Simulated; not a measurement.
# Al16H3NO24 slab: relaxing the atoms and phonons

The task, for Al16H3NO24 slab: 2 runs in a chain (relaxing the atoms and phonons).

Computed with an electronic-structure code (DFT PBE, scalar-relativistic, plane waves, PAW, unless a step's input says otherwise).

### 1 Starting point

Symmetry: P1, No. 1, triclinic system. The conventional cell has a = 5.181 Å, b = 9.617 Å, c = 21.050 Å, α = 90.00°, β = 90.00°, γ = 90.00°. O (site symmetry 1) has 3 Al at 1.87 to 1.99 Å as nearest neighbours. Al (site symmetry 1) is surrounded by 5 O at 1.87 to 1.99 Å. Only part of the 44 independent sites is listed.

As a file:

```
O Al N H
1.0
     9.61745    0.00000    0.00000
     0.00000    5.18143    0.00000
     0.00000    0.00000   21.05000
O Al N H
24 16 1 3
Cartesian
  7.9492 0.8628 0.3815
  3.1405 0.8628 0.3815
  8.8813 3.4536 0.3815
  4.0726 3.4536 0.3815
  5.7408 0.1797 1.4581
  0.9321 0.1797 1.4581
  6.2810 2.7704 1.4581
  1.4723 2.7704 1.4581
  8.8813 2.0872 2.5347
  4.0726 2.0872 2.5347
  7.9492 4.6779 2.5347
  3.1405 4.6779 2.5347
  6.4649 1.2584 3.8418
  1.6562 1.2584 3.8418
  5.5569 3.8491 3.8418
  0.7482 3.8491 3.8418
  8.6745 0.5366 5.0734
  3.8657 0.5366 5.0734
  8.1561 3.1273 5.0734
  3.3473 3.1273 5.0734
  5.5809 2.5425 5.9972
  0.7722 2.5425 5.9972
  6.4409 5.1332 5.9972
  1.6322 5.1332 5.9972
  4.8087 1.6384 0.7397
  0.0000 1.6384 0.7397
  7.2131 4.2291 0.7397
  2.4044 4.2291 0.7397
  7.2131 1.3117 2.1765
  2.4044 1.3117 2.1765
  4.8087 3.9024 2.1765
  0.0000 3.9024 2.1765
  4.7799 1.9929 4.2885
  -0.0288 1.9929 4.2885
  7.2419 4.5836 4.2885
  2.4332 4.5836 4.2885
  7.0654 1.6373 5.5853
  2.2567 1.6373 5.5853
  4.9564 4.2280 5.5853
  0.1477 4.2280 5.5853
  2.4884 2.3604 7.4895
  1.8696 3.1593 7.6280
  2.2552 1.6297 8.1619
  3.4559 2.6524 7.6274
```

### 2 Relaxing the atoms: Al16H3NO24 slab, no spin

The input, input.yaml:

```yaml
crystal:
  lattice:
    - [9.61745, 0.0, 0.0]
    - [0.0, 5.18143, 0.0]
    - [0.0, 0.0, 21.05]
  atoms:
    - { symbol: O, position: [0.826543, 0.166527, 0.018125] }
    - { symbol: O, position: [0.326543, 0.166527, 0.018125] }
    - { symbol: O, position: [0.923457, 0.666527, 0.018125] }
    - { symbol: O, position: [0.423457, 0.666527, 0.018125] }
    - { symbol: Al, position: [0.5, 0.316198, 0.035141] }
    - { symbol: Al, position: [0.0, 0.316198, 0.035141] }
    - { symbol: Al, position: [0.75, 0.816198, 0.035141] }
    - { symbol: Al, position: [0.25, 0.816198, 0.035141] }
    - { symbol: O, position: [0.596914, 0.034672, 0.069268] }
    - { symbol: O, position: [0.096914, 0.034672, 0.069268] }
    - { symbol: O, position: [0.653086, 0.534672, 0.069268] }
    - { symbol: O, position: [0.153086, 0.534672, 0.069268] }
    - { symbol: Al, position: [0.75, 0.253146, 0.103396] }
    - { symbol: Al, position: [0.25, 0.253146, 0.103396] }
    - { symbol: Al, position: [0.5, 0.753146, 0.103396] }
    - { symbol: Al, position: [0.0, 0.753146, 0.103396] }
    - { symbol: O, position: [0.923457, 0.402817, 0.120412] }
    - { symbol: O, position: [0.423457, 0.402817, 0.120412] }
    - { symbol: O, position: [0.826543, 0.902817, 0.120412] }
    - { symbol: O, position: [0.326543, 0.902817, 0.120412] }
    - { symbol: O, position: [0.672208, 0.242862, 0.182506] }
    - { symbol: O, position: [0.172208, 0.242862, 0.182506] }
    - { symbol: O, position: [0.577792, 0.742862, 0.182506] }
    - { symbol: O, position: [0.077792, 0.742862, 0.182506] }
    - { symbol: Al, position: [0.497006, 0.384625, 0.20373] }
    - { symbol: Al, position: [-0.0029942, 0.384625, 0.20373] }
    - { symbol: Al, position: [0.752994, 0.884625, 0.20373] }
    - { symbol: Al, position: [0.252994, 0.884625, 0.20373] }
    - { symbol: O, position: [0.901951, 0.103567, 0.241018] }
    - { symbol: O, position: [0.401951, 0.103567, 0.241018] }
    - { symbol: O, position: [0.848049, 0.603567, 0.241018] }
    - { symbol: O, position: [0.348049, 0.603567, 0.241018] }
    - { symbol: Al, position: [0.734642, 0.315994, 0.265334] }
    - { symbol: Al, position: [0.234642, 0.315994, 0.265334] }
    - { symbol: Al, position: [0.515358, 0.815994, 0.265334] }
    - { symbol: Al, position: [0.015358, 0.815994, 0.265334] }
    - { symbol: O, position: [0.580289, 0.490695, 0.284902] }
    - { symbol: O, position: [0.080289, 0.490695, 0.284902] }
    - { symbol: O, position: [0.669711, 0.990695, 0.284902] }
    - { symbol: O, position: [0.169711, 0.990695, 0.284902] }
    - { symbol: "N", position: [0.2587361, 0.4555423, 0.3557949] }
    - { symbol: H, position: [0.1943918, 0.6097312, 0.3623742] }
    - { symbol: H, position: [0.234486, 0.3145223, 0.3877374] }
    - { symbol: H, position: [0.359336, 0.5119073, 0.3623469] }
scf:
  occupations: { method: fixed }
output:
  forces: true
  write_density: true
  write_potential: true
  elf: true
  volumetric_format: npy
hamiltonian:
  xc: pbe
kpoints:
  mp_grid: { grid: [2, 4, 1] }
relax:
  f_tol: 0.02
  max_steps: 120
  constraints:
    - { sites: [0, 1, 2, 3, 4, 5, 6, 7, 8, 9, 10, 11, 12, 13, 14, 15, 16, 17, 18, 19] }
```

Started as:

```sh
> dft run input.yaml --threads 12 --pin off --max-ram 16384MiB --backend cpu --events-out ev --progress --plain --runs-dir out
```

Standard output:

```text
Warning: RAYON_NUM_THREADS=12 ignored (pool sized by the plan → 12); use --threads N
Engine: dft, aarch64-unknown-linux-gnu
Pseudopotentials: kind: paw
Pseudopotential: O, paw, valence charge 6, recommended cutoff 420 eV (normal), O.paw
Pseudopotential: Al, paw, valence charge 3, recommended cutoff 420 eV (normal), Al.paw
Pseudopotential: N, paw, valence charge 5, recommended cutoff 420 eV (normal), N.paw
Pseudopotential: H, paw, valence charge 1, recommended cutoff 420 eV (normal), H.paw
Functional definition: PBE
  parameter kappa = 0.804
  parameter beta = 0.06672455060314922
  exchange = pbe_x(kappa = kappa, mu = beta*pi^2/3)
  correlation = pbe_c(beta = beta)
Crystal: 44 atoms, lattice volume = 1048.967 Å³
Basis set: ecut = 420 eV, 20495 PW (Γ), exchange–correlation on 144×72×288 points (8 copies of the dense FFT grid, shifted against one another)
Bands: 144, of which v1, the nominal top of the filled ones, is band 100 counted from 1 (99 counted from 0)
Symmetry: 1 space group operations
Space group: P1 (ITA 1), of the structure as read, at distance tolerance 1.0e-4 Å
k-points: 6 of 8 (time reversal used)
Non-local potential: O, projectors of the file, l = 0: 2, l = 1: 2, l = 2: 1
Non-local potential: Al, projectors of the file, l = 0: 2, l = 1: 2, l = 2: 1
Non-local potential: N, projectors of the file, l = 0: 2, l = 1: 2, l = 2: 1
Non-local potential: H, projectors of the file, l = 0: 2, l = 1: 1
PAW form: soft (Blöchl's): semilocal exchange-correlation on the pseudo side does not see the compensation charge
PAW one-centre angular grid: O, 110 points (default); XC on 64 Gauss nodes
PAW one-centre angular grid: Al, 110 points (default); XC on 64 Gauss nodes
PAW one-centre angular grid: N, 110 points (default); XC on 64 Gauss nodes
PAW one-centre angular grid: H, 110 points (default); XC on 64 Gauss nodes
Initial density: superposition of atomic densities (neutral atoms: chi_scale 0, normalization atom), corrected by the library's trained network
Initial wavefunctions: pseudopotential atomic-orbital guess
Functional: x = pbe(κ = 0.804, μ = 0.2195149727645171), c = pbe(β = 0.06672455060314922)
SCF iter   1: F=—  HF=-22699.692773 eV  |F-HF|=—  |Δ(HF+E_count)|=         —  Δρ=2.17e-3  dr2=6.40e-2  ethr=1.77e-3  ⟨swp⟩=5.2  Hψ=3333  notcnv=0  defer=245
preconditioner: auto → Resta (q_TF=auto, 2.070 Å⁻¹)  ε∞=2.2  [insulator: Δε(μ)=2.832 eV  Ē_g=14.987 eV  n_scr=164 (ndim 8)  ℏωp=16.2 eV  f_vac=0.582  ε∞_Penn≈2.2  vacuum switching on, ρ_ref=1.6e-2 e/Å³]
SCF iter   2: F=—  HF=-22699.692361 eV  |F-HF|=—  |Δ(HF+E_count)|=   4.12e-4  Δρ=1.31e-3  dr2=1.35e-2  ethr=3.20e-5  ⟨swp⟩=3.0  Hψ=1520  notcnv=0  defer=252
SCF iter   3: F=—  HF=-22699.694241 eV  |F-HF|=—  |Δ(HF+E_count)|=   1.88e-3  Δρ=5.50e-4  dr2=3.20e-3  ethr=6.73e-6  ⟨swp⟩=3.0  Hψ=1161  notcnv=0  defer=252
SCF iter   4: F=—  HF=-22699.696111 eV  |F-HF|=—  |Δ(HF+E_count)|=   1.87e-3  Δρ=1.61e-4  dr2=1.99e-4  ethr=1.60e-6  ⟨swp⟩=2.5  Hψ=1273  notcnv=0  defer=251
SCF iter   5: F=—  HF=-22699.696216 eV  |F-HF|=—  |Δ(HF+E_count)|=   1.05e-4  Δρ=6.24e-5  dr2=3.16e-5  ethr=9.93e-8  ⟨swp⟩=2.2  Hψ=1297  notcnv=0  defer=252
SCF iter   6: F=-22699.696221 eV  HF=-22699.696219 eV  |F-HF|=2.10e-6  |Δ(HF+E_count)|=   2.38e-6  Δρ=1.86e-5  dr2=2.35e-6  ethr=5.00e-9  ⟨swp⟩=12.0  Hψ=7729  notcnv=0
SCF 1 converged in 6 iterations: F = -22699.696221 eV  dr2 = 2.35e-6
relax step   1: F+E_penalty+E_count = -22699.69622096 eV  Δ(F+E_penalty+E_count) = +0.000e0 eV  max|allowed force component| = 2.362e0 eV/Å  Δτ_max = 0.0000 Å  (6 SCF iters, dr2 threshold 1.00e-5 eV, accepted)
[... from here on, the SCF cycles and remarks between the steps are left out, and one step in 5 is shown ...]
relax step   2: F+E_penalty+E_count = -22700.27716946 eV  Δ(F+E_penalty+E_count) = -5.809e-1 eV  max|allowed force component| = 1.012e0 eV/Å  Δτ_max = 0.1946 Å  (6 SCF iters, dr2 threshold 1.00e-4 eV, accepted)
relax step   5: F+E_penalty+E_count = -22700.58513929 eV  Δ(F+E_penalty+E_count) = -5.291e-2 eV  max|allowed force component| = 2.158e-1 eV/Å  Δτ_max = 0.2000 Å  (5 SCF iters, dr2 threshold 3.07e-5 eV, accepted)
relax step  10: F+E_penalty+E_count = -22700.65254002 eV  Δ(F+E_penalty+E_count) = -5.947e-4 eV  max|allowed force component| = 2.611e-1 eV/Å  Δτ_max = 0.2000 Å  (6 SCF iters, dr2 threshold 1.50e-5 eV, accepted)
relax step  15: F+E_penalty+E_count = -22700.67124793 eV  Δ(F+E_penalty+E_count) = -2.012e-4 eV  max|allowed force component| = 2.609e-2 eV/Å  Δτ_max = 0.0276 Å  (5 SCF iters, dr2 threshold 9.65e-7 eV, accepted)
relax step  16: F+E_penalty+E_count = -22700.67128432 eV  Δ(F+E_penalty+E_count) = -3.640e-5 eV  max|allowed force component| = 5.798e-3 eV/Å  Δτ_max = 0.0032 Å  (5 SCF iters, accepted)
NSCF: frozen V_eff on 6 k-points
[... 1 line left out ...]
WARN: The output density's exchange-correlation potential varies sharply where the density is thin. Do not read a vacuum level from v_tot or v_xc, or from such a field of the output density. On a cell that repeats whose density bears no net charge and no dipole along the vacuum's axis use v_es (v_loc + v_h of the components); under efield.dipole_correction with no amplitude use v_es + v_field, which holds any external_charges[].barrier, or the levels of the report's work_function block, which leave it out; under a non-zero efield.amplitude the vacuum is tilted and has no level; on a cell that repeats and bears such a dipole with no correction it is tilted too, and efield.dipole_correction with no amplitude gives each side of its ramp a level where efield: is served; in a cell that repeats whose density bears a net charge (total_charge, or a fill off its count) it is curved and has none; of a slab under crystal.periodic whose density bears no net charge use v_es, which has a level on each side, short of where the two are joined; of another it falls or rises all the way out and has none; of a slab beside external_charges read slab_vacuum_level instead, which it has where they leave it neutral. The grid or the basis barely resolves most such structure, and the values can differ between equally converged runs; as a rule a tighter scf.convergence.dr2_threshold does not remove it. Where the density itself ripples (under the LDA too) a higher basis.ecutwfc lessens it. The files hold the spikes' plane waves up to the density's cutoff. Files: v_tot_of_output_density and the like, and their columns of v_z.tsv (output.write_potential); v_xc_of_output_density and the like, and their columns of v_comp_z.tsv (output.write_potential_components). Measured: with its Gaussian average of σ = 0.25 Å subtracted twice, the exchange-correlation potential is over 0.1 eV at 168 of the grid points where the equally averaged density (valence and model cores) is under 1e-3 e/Å³, and 0.609 eV at the most among them, at an averaged density of 9.7e-4 e/Å³. The input density's (outcome.potential() and, of a run that writes arrays, v_tot and v_xc) is over 0.1 eV, so measured, at 147 points of its own thin density, 0.607 eV at the most. See output.write_potential in the manual, Limitations
SCF converged after 5 iterations
Free energy (F): -22700.671284 eV
Harris-Foulkes:  -22700.671284 eV  (|F-HF|=6.38e-9)
Internal energy: -22700.671284 eV  (E = F + TS)
E sigma→0 (E₀):  -22700.671284 eV
Fermi energy:    -0.447225 eV
--- Per-component energies (eV) ---
  E_band       = -1484.877098
  E_kinetic    = 4853.542127
  E_local      = -117154.987393  (includes V_loc(G=0)·N_el)
  E_nonlocal   = 1344.432019
  E_hartree    = 56647.714460
  E_xc         = -2524.574934
  E_vxc        = -2876.378309  (∫ρ·V_xc dr)
  E_paw        = -11408.885809  (= ΣΔE_a)
  E_vpaw       = -946.973513  (= ΣTr[D̂ρ^β])
  E_aug_tail   = 0.056282  (compensation charges beyond the density's cutoff)
  E_ewald      = 45542.031962
  E_smearing   = -0.000000  (= −TS)
  E_closure    = 0.000000  (closes the sum)
  Σ components = -22700.671284   (vs F -22700.671284, Δ=0.00e0)
--- Forces (eV/Å), atoms counted from 1 ---
  atom   1  O      0.07236395    -0.74045990     0.01671415
  atom   2  O      0.09563214    -0.71225643    -0.00160154
  atom   3  O     -0.09712526    -0.71731050     0.01568369
  atom   4  O     -0.06842313    -0.74310079     0.01440531
  atom   5  Al    -2.61395297     0.95598054     1.25913138
  atom   6  Al    -2.60054873     0.95972821     1.30253823
  atom   7  Al     2.60312063     0.94447170     1.25619457
  atom   8  Al     2.62446450     0.96230655     1.33243666
  atom   9  O      0.31718131     0.08896638    -1.30665102
  atom  10  O      0.29430249     0.10729283    -1.31053300
  atom  11  O     -0.30356984     0.08777786    -1.34621930
  atom  12  O     -0.30869184     0.07083292    -1.32530726
  atom  13  Al     0.99080349    -0.19508635    -0.95633699
  atom  14  Al     0.90898246    -0.26585343    -0.69689381
  atom  15  Al    -1.04439939    -0.23191283    -1.01662102
  atom  16  Al    -0.96303680    -0.29965972    -0.95620146
  atom  17  O      0.21056482    -0.12531106     1.07065885
  atom  18  O      0.14668928    -0.06663718     0.80046664
  atom  19  O     -0.16081084    -0.02718561     0.95113644
  atom  20  O     -0.10458353    -0.05347406     0.89474674
  atom  21  O     -0.00040248     0.00048640     0.00101926
  atom  22  O      0.00138554    -0.00041449    -0.00208284
  atom  23  O      0.00134450    -0.00013582    -0.00085633
  atom  24  O     -0.00030021     0.00045543    -0.00105750
  atom  25  Al    -0.00222998     0.00039096    -0.00077637
  atom  26  Al    -0.00102154    -0.00083051     0.00098223
  atom  27  Al     0.00252211     0.00045957     0.00171252
  atom  28  Al    -0.00112691    -0.00087745     0.00095758
  atom  29  O     -0.00016190    -0.00016425    -0.00169409
  atom  30  O      0.00075527     0.00019652    -0.00080420
  atom  31  O      0.00020070    -0.00213725     0.00026082
  atom  32  O      0.00056920    -0.00013413    -0.00114248
  atom  33  Al    -0.00085428     0.00020440     0.00146225
  atom  34  Al    -0.00178264     0.00250212     0.00579836
  atom  35  Al    -0.00075794     0.00003691     0.00088146
  atom  36  Al     0.00360725     0.00065728     0.00201902
  atom  37  O      0.00168874    -0.00087873     0.00041194
  atom  38  O     -0.00277513     0.00238978    -0.00201206
  atom  39  O     -0.00034124    -0.00014087     0.00002045
  atom  40  O      0.00073436     0.00015970    -0.00190871
  atom  41  N     -0.00376868     0.00065484    -0.00012143
  atom  42  H      0.00008578     0.00037378    -0.00101801
  atom  43  H     -0.00040225    -0.00362048     0.00134909
  atom  44  H      0.00394812     0.00127237    -0.00112334
  max |Σ_I F_I| component: 1.21e-4 eV/Å
--- Band table (eV; the first three rows and the last of 6) ---
[... 4 lines left out ...]
--- Relaxed structure (16 steps of the walk, 14 accepted, 0 SCFs on fresh bases) ---
  F+E_penalty+E_count = -22700.67128432 eV   max|allowed force component| = 5.798e-3 eV/Å
  atoms:
    - { symbol: O, position: [0.826543, 0.166527, 0.018125] }
    - { symbol: O, position: [0.3265430000000001, 0.166527, 0.018125] }
    - { symbol: O, position: [0.9234570000000002, 0.666527, 0.018125] }
    - { symbol: O, position: [0.42345700000000003, 0.666527, 0.018125] }
    - { symbol: Al, position: [0.5000000000000001, 0.316198, 0.035141] }
    - { symbol: Al, position: [0.0, 0.316198, 0.035141] }
    - { symbol: Al, position: [0.7500000000000001, 0.816198, 0.035141] }
    - { symbol: Al, position: [0.25000000000000006, 0.816198, 0.035141] }
    - { symbol: O, position: [0.5969140000000001, 0.034672, 0.069268] }
    - { symbol: O, position: [0.09691400000000001, 0.034672, 0.069268] }
    - { symbol: O, position: [0.6530860000000002, 0.534672, 0.069268] }
    - { symbol: O, position: [0.153086, 0.534672, 0.069268] }
    - { symbol: Al, position: [0.7500000000000001, 0.253146, 0.103396] }
    - { symbol: Al, position: [0.25000000000000006, 0.253146, 0.103396] }
    - { symbol: Al, position: [0.5000000000000001, 0.753146, 0.103396] }
    - { symbol: Al, position: [0.0, 0.753146, 0.103396] }
    - { symbol: O, position: [0.9234570000000002, 0.40281700000000004, 0.12041200000000002] }
    - { symbol: O, position: [0.42345700000000003, 0.40281700000000004, 0.12041200000000002] }
    - { symbol: O, position: [0.826543, 0.902817, 0.12041200000000002] }
    - { symbol: O, position: [0.3265430000000001, 0.902817, 0.12041200000000002] }
    - { symbol: O, position: [0.6703576921437119, 0.242898295692946, 0.1824900211205226] }
    - { symbol: O, position: [0.17464954021470439, 0.2406701619859345, 0.1838647321129051] }
    - { symbol: O, position: [0.5803096592168221, 0.740126510489295, 0.18215045865415463] }
    - { symbol: O, position: [0.0775880569548521, 0.7417536523043764, 0.18236996286567622] }
    - { symbol: Al, position: [0.4931417868979641, 0.3835197002549041, 0.20305688728721405] }
    - { symbol: Al, position: [0.0010204534341842055, 0.3815849021137472, 0.20390940083844666] }
    - { symbol: Al, position: [0.7541595231171668, 0.8844992768310906, 0.20337774979375564] }
    - { symbol: Al, position: [0.25213905711551554, 0.8907092499776859, 0.20400832042012684] }
    - { symbol: O, position: [0.9011746966667776, 0.10250276522685771, 0.2404862341184728] }
    - { symbol: O, position: [0.40322221018488397, 0.10180056900628531, 0.240372799048675] }
    - { symbol: O, position: [0.846169098641736, 0.6033314780065407, 0.24067472905717655] }
    - { symbol: O, position: [0.34965005786841563, 0.6083133216342173, 0.23935242563783282] }
    - { symbol: Al, position: [0.7344994273911399, 0.316923567649823, 0.26426386047254574] }
    - { symbol: Al, position: [0.23748537717248208, 0.3168773864317788, 0.27369497583111146] }
    - { symbol: Al, position: [0.5150573667863927, 0.818302944360053, 0.2627421826870924] }
    - { symbol: Al, position: [0.014019181680698526, 0.813067167641312, 0.26459659369276] }
    - { symbol: O, position: [0.5791650451249604, 0.4914442828988027, 0.28678589913555175] }
    - { symbol: O, position: [0.07624828151331729, 0.48864012778433885, 0.2849606740499341] }
    - { symbol: O, position: [0.6686551879956082, 0.9922171313770558, 0.2852480358673491] }
    - { symbol: O, position: [0.16790741482979923, 0.9841600923442062, 0.2860174471980579] }
    - { symbol: N, position: [0.334481024264635, 0.3635035208415456, 0.3578301268437833] }
    - { symbol: H, position: [0.2975142122159395, 0.5231022073299036, 0.3808017416717845] }
    - { symbol: H, position: [0.32455818016817095, 0.2094787422787691, 0.3876863376111859] }
    - { symbol: H, position: [0.4388622351876584, 0.39193246958254496, 0.3459732757263663] }
```

Run time: 3.3 min. Hardware: 12 threads of Arm Neoverse N1, shared host; peak memory 4.3 GiB.

Relaxation path:

```
step  E - E(step 1) (eV/cell)  largest force component (eV/Å)
   1                   0.0000                          2.3623
   2                  -0.5809                          1.0120
   3                  -0.7616                          0.5281
   4                  -0.8360                          0.3356
   5                  -0.8889                          0.2158
   6                  -0.9312                          0.1691
   7                  -0.9557                          0.1436
   8                  -0.9555                          0.2679
   9                  -0.9557                          0.1440
  10                  -0.9563                          0.2611
  11                  -0.9716                          0.1020
  12                  -0.9739                          0.0673
  13                  -0.9464                          0.4763
  14                  -0.9748                          0.0471
  15                  -0.9750                          0.0261
  16                  -0.9751                          0.0058
```

Step 1 is the start. Steps 8, 13 were tried and not accepted.

Atoms 1, 2, 3, 4, 5, 6, 7, 8, 9, 10, 11, 12, 13, 14, 15, 16, 17, 18, 19, 20, counted from 1, stay fixed.

Density in a lattice plane of the grid's cell (edges 9.62 and 21.05 Å, at 0.382 of the third edge), which holds O and Al and N and H.

Values in e/Å³, 12 rows by 6 columns:
```
0.00 0.00 0.00 0.00 0.00 0.00
0.00 0.00 0.00 0.00 0.00 0.00
0.00 0.00 0.00 0.00 0.00 0.00
0.00 0.00 0.00 0.00 0.00 0.00
0.00 0.00 0.00 0.00 0.00 0.00
0.00 0.00 0.00 0.00 0.00 0.00
0.00 0.00 0.13 0.01 0.00 0.00
0.06 0.09 2.22 0.18 0.07 0.01
0.28 0.25 0.24 0.25 0.24 0.27
0.25 0.69 0.12 0.25 0.77 0.12
0.36 0.74 0.25 0.36 0.74 0.25
0.10 0.04 0.14 0.10 0.04 0.14
```
Columns run along the first of these edges and rows up along the second, over one cell in 6 and 12 even steps from the bottom left corner. Atoms in the plane (fractional): O at (0.92, 0.12), O at (0.42, 0.12), Al at (0.49, 0.20), Al at (0.00, 0.20), N at (0.33, 0.36), H at (0.44, 0.35).

ELF in the same plane.

Ten even steps from ' ' (0.00) to '@' (0.95):
```
                    
                    
                    
                    
                    
                    
                    
                    
                    
                    
                    
      **==..        
--::::**@@==::..    
##%%..++  ++%%++..  
==**  ::..--++  --..
  ++##      ++##  ..
##..**..%%##::**..%%
##::**--%%##::**--%%
  ##==....  ##==....
::::  ::..::::  ::..
```
Columns run along the first of these edges and rows up along the second, over one cell in 10 and 20 even steps from the bottom left corner. Atoms in the plane (fractional): O at (0.92, 0.12), O at (0.42, 0.12), Al at (0.49, 0.20), Al at (0.00, 0.20), N at (0.33, 0.36), H at (0.44, 0.35).

Both are smooth fields of the valence electrons: close to the nuclei they are not physical.

Outside the cores ELF peaks at 1.00 at H; 0.96 on the N–Al line, 0.8 Å from N; 0.87 on the O–Al line, 0.7 Å from O.

(Part 1 of 2 ends here.)
